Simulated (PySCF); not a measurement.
# C₂H₂BrFSi: core binding energies at several levels of theory, part 2 of 3

PySCF 2.14.0. Atoms count from 0.

### 5 Core holes by ΔSCF: PBE, X2C

Job settings and geometry (Å):

```
{"job": {"kind": "xps", "xc": "PBE"}, "charge": 0, "multiplicity": 1}
C      1.943893     0.497234    -0.206218
C      0.785697     0.159392    -0.052549
Si    -0.942151    -0.335404     0.208722
F     -1.150041    -1.833794    -0.358232
Br    -2.259259     1.015603    -0.928159
H      2.970196     0.789768    -0.346343
H     -1.321219    -0.324758     1.637069
```

Method: delta-SCF UKS PBE, pcX-2 on the ionised atom, pcseg-1 elsewhere, spin-free X2C.

What it wrote:

```text
ground state, core basis on atom 0 (C), 128 functions
  cycle   1  E = -3065.28388256  |g| = 6.24e-01
  cycle   2  E = -3065.10402931  |g| = 1.17e+00
  cycle   3  E = -3065.36382907  |g| = 1.69e-01
  cycle   4  E = -3065.36945587  |g| = 4.56e-02
  cycle   5  E = -3065.36988598  |g| = 1.98e-02
  cycle   6  E = -3065.36993278  |g| = 1.39e-02
  cycle   7  E = -3065.36998777  |g| = 1.24e-03
  cycle   8  E = -3065.36998670  |g| = 4.49e-04
  E(ground) = -3065.37255210 Eh
hole in C 1s of atom 0
  cycle   1  E = -3054.12560010  |g| = 1.52e+00
  cycle   2  E = -3048.58467013  |g| = 2.76e+00
  cycle   3  E = -3053.93446733  |g| = 1.04e+00
  cycle   4  E = -3054.29973686  |g| = 8.94e-01
  cycle   5  E = -3054.62887958  |g| = 3.68e-01
  cycle   6  E = -3054.68925390  |g| = 1.05e-01
  cycle   7  E = -3054.69365270  |g| = 5.89e-02
  cycle   8  E = -3054.69551283  |g| = 1.64e-02
  cycle   9  E = -3054.69557188  |g| = 1.06e-02
  cycle  10  E = -3054.69565757  |g| = 1.90e-03
  cycle  11  E = -3054.69566325  |g| = 8.13e-04
  cycle  12  E = -3054.69566661  |g| = 3.09e-04
  E(ion) = -3054.69828054 Eh   <S^2> = 0.7857   hole on atom = 1.000   binding energy = 290.462 eV
ground state, core basis on atom 1 (C), 128 functions
  cycle   1  E = -3065.37097638  |g| = 7.78e-02
  cycle   2  E = -3065.36826775  |g| = 1.06e-01
  cycle   3  E = -3065.36938471  |g| = 8.32e-02
  cycle   4  E = -3065.37120219  |g| = 8.63e-03
  cycle   5  E = -3065.37122249  |g| = 1.13e-03
  cycle   6  E = -3065.37122200  |g| = 3.85e-04
  E(ground) = -3065.37396915 Eh
hole in C 1s of atom 1
  cycle   1  E = -3054.14434841  |g| = 1.52e+00
  cycle   2  E = -3047.82014612  |g| = 2.85e+00
  cycle   3  E = -3053.54448058  |g| = 1.21e+00
  cycle   4  E = -3054.56660074  |g| = 5.37e-01
  cycle   5  E = -3054.55997947  |g| = 5.38e-01
  cycle   6  E = -3054.70311770  |g| = 8.50e-02
  cycle   7  E = -3054.70849743  |g| = 1.92e-02
  cycle   8  E = -3054.70874303  |g| = 6.78e-03
  cycle   9  E = -3054.70878019  |g| = 2.92e-03
  cycle  10  E = -3054.70878618  |g| = 1.12e-03
  cycle  11  E = -3054.70878808  |g| = 8.49e-04
  cycle  12  E = -3054.70879111  |g| = 4.49e-04
  E(ion) = -3054.71151696 Eh   <S^2> = 0.7826   hole on atom = 1.000   binding energy = 290.140 eV
ground state, core basis on atom 2 (Si), 139 functions
  cycle   1  E = -3065.44335337  |g| = 2.72e-01
  cycle   2  E = -3065.44311574  |g| = 6.84e-02
  cycle   3  E = -3065.44251873  |g| = 7.33e-02
  cycle   4  E = -3065.44353115  |g| = 3.93e-02
  cycle   5  E = -3065.44392292  |g| = 9.45e-03
  cycle   6  E = -3065.44394813  |g| = 7.94e-04
  cycle   7  E = -3065.44394556  |g| = 2.48e-04
  E(ground) = -3065.44766615 Eh
hole in Si 1s of atom 2
  cycle   1  E = -2996.53502311  |g| = 4.42e+00
  cycle   2  E = -2995.04497627  |g| = 2.90e+00
  cycle   3  E = -2995.36466525  |g| = 1.83e+00
  cycle   4  E = -2997.08694979  |g| = 9.65e-01
  cycle   5  E = -2997.42083421  |g| = 5.86e-01
  cycle   6  E = -2997.60400412  |g| = 1.23e-01
  cycle   7  E = -2997.61150732  |g| = 7.52e-02
  cycle   8  E = -2997.61545372  |g| = 1.43e-02
  cycle   9  E = -2997.61555604  |g| = 5.70e-03
  cycle  10  E = -2997.61556170  |g| = 3.04e-03
  cycle  11  E = -2997.61556713  |g| = 5.10e-04
  cycle  12  E = -2997.61556548  |g| = 1.83e-04
  E(ion) = -2997.61927810 Eh   <S^2> = 0.7514   hole on atom = 1.000   binding energy = 1845.704 eV
hole in Si 2p of atom 2
  cycle   1  E = -3061.13077953  |g| = 1.24e+00
  cycle   2  E = -3059.89965776  |g| = 1.86e+00
  cycle   3  E = -3061.00075116  |g| = 8.82e-01
  cycle   4  E = -3061.35856370  |g| = 4.38e-01
  cycle   5  E = -3061.43895336  |g| = 1.92e-01
  cycle   6  E = -3061.45910782  |g| = 4.23e-02
  cycle   7  E = -3061.46018183  |g| = 1.68e-02
  cycle   8  E = -3061.46033627  |g| = 3.72e-03
  cycle   9  E = -3061.46033916  |g| = 2.64e-03
  cycle  10  E = -3061.46034213  |g| = 2.51e-04
  E(ion) = -3061.46402611 Eh   <S^2> = 0.7515   hole on atom = 1.002   binding energy = 108.400 eV
  2p3/2 = 108.253 eV   2p1/2 = 108.883 eV
ground state, core basis on atom 3 (F), 128 functions
  cycle   1  E = -3065.41827582  |g| = 1.40e-01
  cycle   2  E = -3065.41732012  |g| = 8.39e-02
  cycle   3  E = -3065.41627836  |g| = 1.09e-01
  cycle   4  E = -3065.41820561  |g| = 3.93e-02
  cycle   5  E = -3065.41859759  |g| = 4.54e-03
  cycle   6  E = -3065.41860312  |g| = 9.18e-04
  cycle   7  E = -3065.41860335  |g| = 1.52e-04
  E(ground) = -3065.42156309 Eh
hole in F 1s of atom 3
  cycle   1  E = -3039.09349177  |g| = 2.62e+00
  cycle   2  E = -3038.59193629  |g| = 2.44e+00
  cycle   3  E = -3039.69785924  |g| = 7.47e-01
  cycle   4  E = -3039.55297191  |g| = 8.53e-01
  cycle   5  E = -3039.99080762  |g| = 1.79e-01
  cycle   6  E = -3040.00502460  |g| = 7.47e-02
  cycle   7  E = -3040.00867806  |g| = 1.65e-02
  cycle   8  E = -3040.00884338  |g| = 5.48e-03
  cycle   9  E = -3040.00886100  |g| = 1.95e-03
  cycle  10  E = -3040.00886105  |g| = 4.62e-04
  E(ion) = -3040.01194579 Eh   <S^2> = 0.7541   hole on atom = 1.000   binding energy = 691.431 eV
```

It took 11 s on 1 thread of Arm Neoverse V1, shared host; peak memory 0.53 GiB.

Binding energies by hole, beside the orbital energy of the ground state; the difference holds orbital relaxation and, for a density functional, its self-interaction error:

| hole | stands for | environment | ΔSCF (eV; 2p as the shell's mean) | −ε (eV) | ⟨S²⟩ |
| --- | --- | --- | --- | --- | --- |
| C1s on C0 | C0 | terminal alkyne carbon | 290.46 | 270.1 | 0.786 |
| C1s on C1 | C1 | alkyne carbon | 290.14 | 269.6 | 0.783 |
| Si1s on Si2 | Si2 | silicon bonded to C, Br, F, H | 1845.70 | 1785.8 | 0.751 |
| Si2p on Si2 | Si2 | silicon bonded to C, Br, F, H | 108.46 | 96.2 | 0.752 |
| F1s on F3 | F3 | fluorine bonded to Si | 691.43 | 660.7 | 0.754 |

With the spin-orbit splitting: Si2 2p3/2 108.25, 2p1/2 108.88 eV. The table gives each 2p level as the mean over the whole 2p shell (two parts 2p3/2, one part 2p1/2), which differs a little from the single hole in the log.

### 6 Core holes by ΔSCF: HF, X2C

The job, as its differences from that of step 5:

```diff
@@ -1,2 +1,2 @@
-{"job": {"kind": "xps", "xc": "PBE"}, "charge": 0, "multiplicity": 1}
+{"job": {"kind": "xps", "xc": "HF"}, "charge": 0, "multiplicity": 1}
 C      1.943893     0.497234    -0.206218
```

With the program's defaults for keys left out, this is: delta-SCF UKS HF, pcX-2 on the ionised atom, pcseg-1 elsewhere, spin-free X2C.

What it wrote:

```text
ground state, core basis on atom 0 (C), 128 functions
  cycle   1  E = -3062.74713209  |g| = 5.45e-01
  cycle   2  E = -3062.81581663  |g| = 2.87e-01
  cycle   3  E = -3062.83157225  |g| = 6.13e-02
  cycle   4  E = -3062.83265009  |g| = 1.78e-02
  cycle   5  E = -3062.83274931  |g| = 5.11e-03
  cycle   6  E = -3062.83275717  |g| = 1.68e-03
  cycle   7  E = -3062.83275847  |g| = 5.28e-04
  cycle   8  E = -3062.83275867  |g| = 1.31e-04
  E(ground) = -3062.83275867 Eh
hole in C 1s of atom 0
  cycle   1  E = -3051.55075656  |g| = 1.48e+00
  cycle   2  E = -3051.77786072  |g| = 9.82e-01
  cycle   3  E = -3052.09679196  |g| = 2.19e-01
  cycle   4  E = -3052.11805763  |g| = 5.76e-02
  cycle   5  E = -3052.12074201  |g| = 2.93e-02
  cycle   6  E = -3052.12306467  |g| = 2.76e-02
  cycle   7  E = -3052.12585325  |g| = 2.62e-02
  cycle   8  E = -3052.13264711  |g| = 2.10e-02
  cycle   9  E = -3052.13537364  |g| = 1.61e-02
  cycle  10  E = -3052.13549908  |g| = 1.13e-02
  cycle  11  E = -3052.13612118  |g| = 9.26e-04
  cycle  12  E = -3052.13612104  |g| = 6.56e-04
  cycle  13  E = -3052.13612285  |g| = 1.58e-04
  E(ion) = -3052.13612285 Eh   <S^2> = 1.3018   hole on atom = 1.000   binding energy = 291.070 eV
ground state, core basis on atom 1 (C), 128 functions
  cycle   1  E = -3062.83508793  |g| = 2.84e-02
  cycle   2  E = -3062.83517470  |g| = 9.92e-03
  cycle   3  E = -3062.83519235  |g| = 6.03e-03
  cycle   4  E = -3062.83520105  |g| = 3.52e-04
  E(ground) = -3062.83520105 Eh
hole in C 1s of atom 1
  cycle   1  E = -3051.58362432  |g| = 1.49e+00
  cycle   2  E = -3051.80671098  |g| = 9.70e-01
  cycle   3  E = -3052.12265843  |g| = 2.24e-01
  cycle   4  E = -3052.14407369  |g| = 5.00e-02
  cycle   5  E = -3052.14620332  |g| = 2.64e-02
  cycle   6  E = -3052.14828064  |g| = 2.44e-02
  cycle   7  E = -3052.15098244  |g| = 2.24e-02
  cycle   8  E = -3052.15647480  |g| = 1.69e-02
  cycle   9  E = -3052.15801930  |g| = 7.39e-03
  cycle  10  E = -3052.15793344  |g| = 6.49e-03
  cycle  11  E = -3052.15811867  |g| = 1.01e-03
  cycle  12  E = -3052.15811836  |g| = 8.03e-04
  cycle  13  E = -3052.15812034  |g| = 3.65e-04
  E(ion) = -3052.15812034 Eh   <S^2> = 1.2137   hole on atom = 1.000   binding energy = 290.538 eV
ground state, core basis on atom 2 (Si), 139 functions
  cycle   1  E = -3062.91051503  |g| = 7.97e-02
  cycle   2  E = -3062.91096121  |g| = 1.16e-02
  cycle   3  E = -3062.91098962  |g| = 3.74e-03
  cycle   4  E = -3062.91099353  |g| = 9.55e-04
  cycle   5  E = -3062.91099400  |g| = 3.47e-04
  E(ground) = -3062.91099400 Eh
hole in Si 1s of atom 2
  cycle   1  E = -2993.86154652  |g| = 4.32e+00
  cycle   2  E = -2994.72880836  |g| = 1.07e+00
  cycle   3  E = -2994.87293790  |g| = 2.43e-01
  cycle   4  E = -2994.89747569  |g| = 9.51e-02
  cycle   5  E = -2994.90195906  |g| = 1.52e-02
  cycle   6  E = -2994.90212127  |g| = 5.21e-03
  cycle   7  E = -2994.90216527  |g| = 2.13e-03
  cycle   8  E = -2994.90217369  |g| = 1.29e-03
  cycle   9  E = -2994.90217741  |g| = 7.63e-04
  cycle  10  E = -2994.90218000  |g| = 5.51e-04
  cycle  11  E = -2994.90218173  |g| = 4.95e-04
  E(ion) = -2994.90218173 Eh   <S^2> = 0.7546   hole on atom = 1.000   binding energy = 1850.614 eV
hole in Si 2p of atom 2
  cycle   1  E = -3058.58312382  |g| = 1.21e+00
  cycle   2  E = -3058.81542910  |g| = 5.04e-01
  cycle   3  E = -3058.88952612  |g| = 1.32e-01
  cycle   4  E = -3058.89780849  |g| = 3.48e-02
  cycle   5  E = -3058.89854310  |g| = 1.09e-02
  cycle   6  E = -3058.89866005  |g| = 4.70e-03
  cycle   7  E = -3058.89870593  |g| = 2.12e-03
  cycle   8  E = -3058.89871428  |g| = 1.26e-03
  cycle   9  E = -3058.89871837  |g| = 7.39e-04
  cycle  10  E = -3058.89872062  |g| = 6.20e-04
  cycle  11  E = -3058.89872241  |g| = 5.94e-04
  cycle  12  E = -3058.89872491  |g| = 5.74e-04
  cycle  13  E = -3058.89872942  |g| = 5.42e-04
  cycle  14  E = -3058.89873912  |g| = 4.61e-04
  E(ion) = -3058.89873912 Eh   <S^2> = 0.7603   hole on atom = 1.002   binding energy = 109.179 eV
  2p3/2 = 109.003 eV   2p1/2 = 109.599 eV
ground state, core basis on atom 3 (F), 128 functions
  cycle   1  E = -3062.88665060  |g| = 4.04e-02
  cycle   2  E = -3062.88677868  |g| = 1.05e-02
  cycle   3  E = -3062.88679360  |g| = 5.18e-03
  cycle   4  E = -3062.88679811  |g| = 7.56e-04
  cycle   5  E = -3062.88679834  |g| = 3.67e-04
  E(ground) = -3062.88679834 Eh
hole in F 1s of atom 3
  cycle   1  E = -3036.56337655  |g| = 2.56e+00
  cycle   2  E = -3037.23793333  |g| = 1.16e+00
  cycle   3  E = -3037.45684548  |g| = 7.85e-02
  cycle   4  E = -3037.45838360  |g| = 2.42e-02
  cycle   5  E = -3037.45863232  |g| = 1.33e-02
  cycle   6  E = -3037.45874764  |g| = 3.56e-03
  cycle   7  E = -3037.45875990  |g| = 8.55e-04
  cycle   8  E = -3037.45876126  |g| = 4.69e-04
  E(ion) = -3037.45876126 Eh   <S^2> = 0.7607   hole on atom = 1.000   binding energy = 691.932 eV
```

It took 20 s on 1 thread of Arm Neoverse V1, shared host; peak memory 0.53 GiB.

Binding energies by hole, beside the orbital energy of the ground state; the difference holds orbital relaxation and, for a density functional, its self-interaction error:

| hole | stands for | environment | ΔSCF (eV; 2p as the shell's mean) | −ε (eV) | ⟨S²⟩ |
| --- | --- | --- | --- | --- | --- |
| C1s on C0 | C0 | terminal alkyne carbon | 291.07 (doubtful) | 307.0 | 1.302 |
| C1s on C1 | C1 | alkyne carbon | 290.54 (doubtful) | 306.2 | 1.214 |
| Si1s on Si2 | Si2 | silicon bonded to C, Br, F, H | 1850.61 | 1878.9 | 0.755 |
| Si2p on Si2 | Si2 | silicon bonded to C, Br, F, H | 109.20 | 117.8 | 0.760 |
| F1s on F3 | F3 | fluorine bonded to Si | 691.93 | 716.3 | 0.761 |

Doubtful: the ion did not converge, its hole moved, or its ⟨S²⟩ is well above 0.75.

With the spin-orbit splitting: Si2 2p3/2 109.00, 2p1/2 109.60 eV. The table gives each 2p level as the mean over the whole 2p shell (two parts 2p3/2, one part 2p1/2), which differs a little from the single hole in the log.

### 7 Core holes by ΔSCF: SCAN, X2C

The job, as its differences from that of step 6:

```diff
@@ -1,2 +1,2 @@
-{"job": {"kind": "xps", "xc": "HF"}, "charge": 0, "multiplicity": 1}
+{"job": {"kind": "xps", "basis": "pcX-1"}, "charge": 0, "multiplicity": 1}
 C      1.943893     0.497234    -0.206218
```

With the program's defaults for keys left out, this is: delta-SCF UKS SCAN, pcX-1 on the ionised atom, pcseg-1 elsewhere, spin-free X2C.

What it wrote:

```text
ground state, core basis on atom 0 (C), 107 functions
  cycle   1  E = -3065.91040928  |g| = 6.03e-01
  cycle   2  E = -3065.79740736  |g| = 1.01e+00
  cycle   3  E = -3065.98305561  |g| = 1.57e-01
  cycle   4  E = -3065.98804699  |g| = 4.95e-02
  cycle   5  E = -3065.98822814  |g| = 4.50e-02
  cycle   6  E = -3065.98874822  |g| = 4.84e-03
  cycle   7  E = -3065.98875891  |g| = 1.00e-03
  cycle   8  E = -3065.98875322  |g| = 4.89e-04
  E(ground) = -3066.16306128 Eh
hole in C 1s of atom 0
  cycle   1  E = -3054.70793556  |g| = 1.50e+00
  cycle   2  E = -3049.69988755  |g| = 2.57e+00
  cycle   3  E = -3054.62327174  |g| = 9.61e-01
  cycle   4  E = -3054.97835427  |g| = 7.68e-01
  cycle   5  E = -3055.22955176  |g| = 3.25e-01
  cycle   6  E = -3055.27627651  |g| = 8.32e-02
  cycle   7  E = -3055.27929017  |g| = 4.79e-02
  cycle   8  E = -3055.28059965  |g| = 1.48e-02
  cycle   9  E = -3055.28092354  |g| = 1.08e-02
  cycle  10  E = -3055.28110559  |g| = 6.23e-03
  cycle  11  E = -3055.28121962  |g| = 3.37e-03
  cycle  12  E = -3055.28124066  |g| = 1.19e-03
  cycle  13  E = -3055.28124247  |g| = 3.93e-04
  E(ion) = -3055.45406256 Eh   <S^2> = 0.8637   hole on atom = 1.000   binding energy = 291.407 eV
ground state, core basis on atom 1 (C), 107 functions
  cycle   1  E = -3065.98626169  |g| = 6.49e-02
  cycle   2  E = -3065.97829602  |g| = 1.83e-01
  cycle   3  E = -3065.98721541  |g| = 1.08e-02
  cycle   4  E = -3065.98725089  |g| = 3.87e-03
  cycle   5  E = -3065.98725489  |g| = 7.21e-04
  cycle   6  E = -3065.98725642  |g| = 2.39e-04
  E(ground) = -3066.16174551 Eh
hole in C 1s of atom 1
  cycle   1  E = -3054.72601195  |g| = 1.50e+00
  cycle   2  E = -3049.06894038  |g| = 2.68e+00
  cycle   3  E = -3054.37601709  |g| = 1.07e+00
  cycle   4  E = -3055.14863839  |g| = 5.42e-01
  cycle   5  E = -3055.20493698  |g| = 4.13e-01
  cycle   6  E = -3055.29100505  |g| = 4.82e-02
  cycle   7  E = -3055.29289937  |g| = 2.09e-02
  cycle   8  E = -3055.29348510  |g| = 1.21e-02
  cycle   9  E = -3055.29385388  |g| = 8.03e-03
  cycle  10  E = -3055.29400896  |g| = 6.13e-03
  cycle  11  E = -3055.29405288  |g| = 3.25e-03
  cycle  12  E = -3055.29406516  |g| = 6.97e-04
  cycle  13  E = -3055.29406410  |g| = 2.79e-04
  E(ion) = -3055.46695362 Eh   <S^2> = 0.8582   hole on atom = 1.000   binding energy = 291.020 eV
ground state, core basis on atom 2 (Si), 119 functions
  cycle   1  E = -3066.08451852  |g| = 1.88e-01
  cycle   2  E = -3066.08154012  |g| = 1.19e-01
  cycle   3  E = -3066.07490519  |g| = 1.92e-01
  cycle   4  E = -3066.08506425  |g| = 1.89e-02
  cycle   5  E = -3066.08512513  |g| = 8.09e-03
  cycle   6  E = -3066.08513360  |g| = 1.08e-03
  cycle   7  E = -3066.08513480  |g| = 2.79e-04
  E(ground) = -3066.21775844 Eh
hole in Si 1s of atom 2
  cycle   1  E = -2997.06313914  |g| = 4.35e+00
  cycle   2  E = -2996.41633974  |g| = 2.42e+00
  cycle   3  E = -2996.54749283  |g| = 1.55e+00
  cycle   4  E = -2997.81562669  |g| = 7.28e-01
  cycle   5  E = -2998.03600762  |g| = 3.58e-01
  cycle   6  E = -2998.10812274  |g| = 7.19e-02
  cycle   7  E = -2998.11111791  |g| = 3.48e-02
  cycle   8  E = -2998.11200427  |g| = 6.43e-03
  cycle   9  E = -2998.11202040  |g| = 3.27e-03
  cycle  10  E = -2998.11202573  |g| = 1.73e-03
  cycle  11  E = -2998.11202504  |g| = 3.23e-04
  E(ion) = -2998.25260201 Eh   <S^2> = 0.7523   hole on atom = 1.000   binding energy = 1849.426 eV
hole in Si 2p of atom 2
  cycle   1  E = -3061.72892912  |g| = 1.24e+00
  cycle   2  E = -3061.03899935  |g| = 1.48e+00
  cycle   3  E = -3061.67727344  |g| = 7.87e-01
  cycle   4  E = -3061.99796545  |g| = 3.05e-01
  cycle   5  E = -3062.04012310  |g| = 1.20e-01
  cycle   6  E = -3062.04839992  |g| = 2.27e-02
  cycle   7  E = -3062.04869622  |g| = 1.03e-02
  cycle   8  E = -3062.04876236  |g| = 2.91e-03
  cycle   9  E = -3062.04876455  |g| = 1.95e-03
  cycle  10  E = -3062.04876604  |g| = 3.52e-04
  E(ion) = -3062.19125689 Eh   <S^2> = 0.7517   hole on atom = 1.003   binding energy = 109.567 eV
  2p3/2 = 109.415 eV   2p1/2 = 110.042 eV
ground state, core basis on atom 3 (F), 107 functions
  cycle   1  E = -3065.98364978  |g| = 4.97e-02
  cycle   2  E = -3065.98265534  |g| = 6.80e-02
  cycle   3  E = -3065.98358882  |g| = 4.15e-02
  cycle   4  E = -3065.98402776  |g| = 9.69e-03
  cycle   5  E = -3065.98406121  |g| = 1.56e-03
  cycle   6  E = -3065.98405880  |g| = 7.22e-04
  cycle   7  E = -3065.98405838  |g| = 1.18e-04
  E(ground) = -3066.16083305 Eh
hole in F 1s of atom 3
  cycle   1  E = -3039.63280485  |g| = 2.57e+00
  cycle   2  E = -3039.43210941  |g| = 2.14e+00
  cycle   3  E = -3040.31360470  |g| = 6.00e-01
  cycle   4  E = -3040.22496532  |g| = 6.77e-01
  cycle   5  E = -3040.50773297  |g| = 1.11e-01
  cycle   6  E = -3040.51377423  |g| = 4.45e-02
  cycle   7  E = -3040.51509598  |g| = 6.46e-03
  cycle   8  E = -3040.51511626  |g| = 3.31e-03
  cycle   9  E = -3040.51512412  |g| = 9.16e-04
  cycle  10  E = -3040.51512577  |g| = 3.34e-04
  E(ion) = -3040.69726251 Eh   <S^2> = 0.7563   hole on atom = 1.000   binding energy = 692.899 eV
```

Wall time 13 s (1 thread of Arm Neoverse V1, shared host); peak memory 0.53 GiB.

The holes in one table. −ε is the ground-state orbital energy:

| hole | stands for | environment | ΔSCF (eV; 2p as the shell's mean) | −ε (eV) | ⟨S²⟩ |
| --- | --- | --- | --- | --- | --- |
| C1s on C0 | C0 | terminal alkyne carbon | 291.41 (doubtful) | 274.6 | 0.864 |
| C1s on C1 | C1 | alkyne carbon | 291.02 (doubtful) | 274.1 | 0.858 |
| Si1s on Si2 | Si2 | silicon bonded to C, Br, F, H | 1849.43 | 1796.0 | 0.752 |
| Si2p on Si2 | Si2 | silicon bonded to C, Br, F, H | 109.62 | 98.7 | 0.752 |
| F1s on F3 | F3 | fluorine bonded to Si | 692.90 | 666.5 | 0.756 |

Doubtful: the ion did not converge, its hole moved, or its ⟨S²⟩ is well above 0.75.

With the spin-orbit splitting: Si2 2p3/2 109.42, 2p1/2 110.04 eV. The table gives each 2p level as the mean over the whole 2p shell (two parts 2p3/2, one part 2p1/2), which differs a little from the single hole in the log.

(Continued in part 3 of 3.)
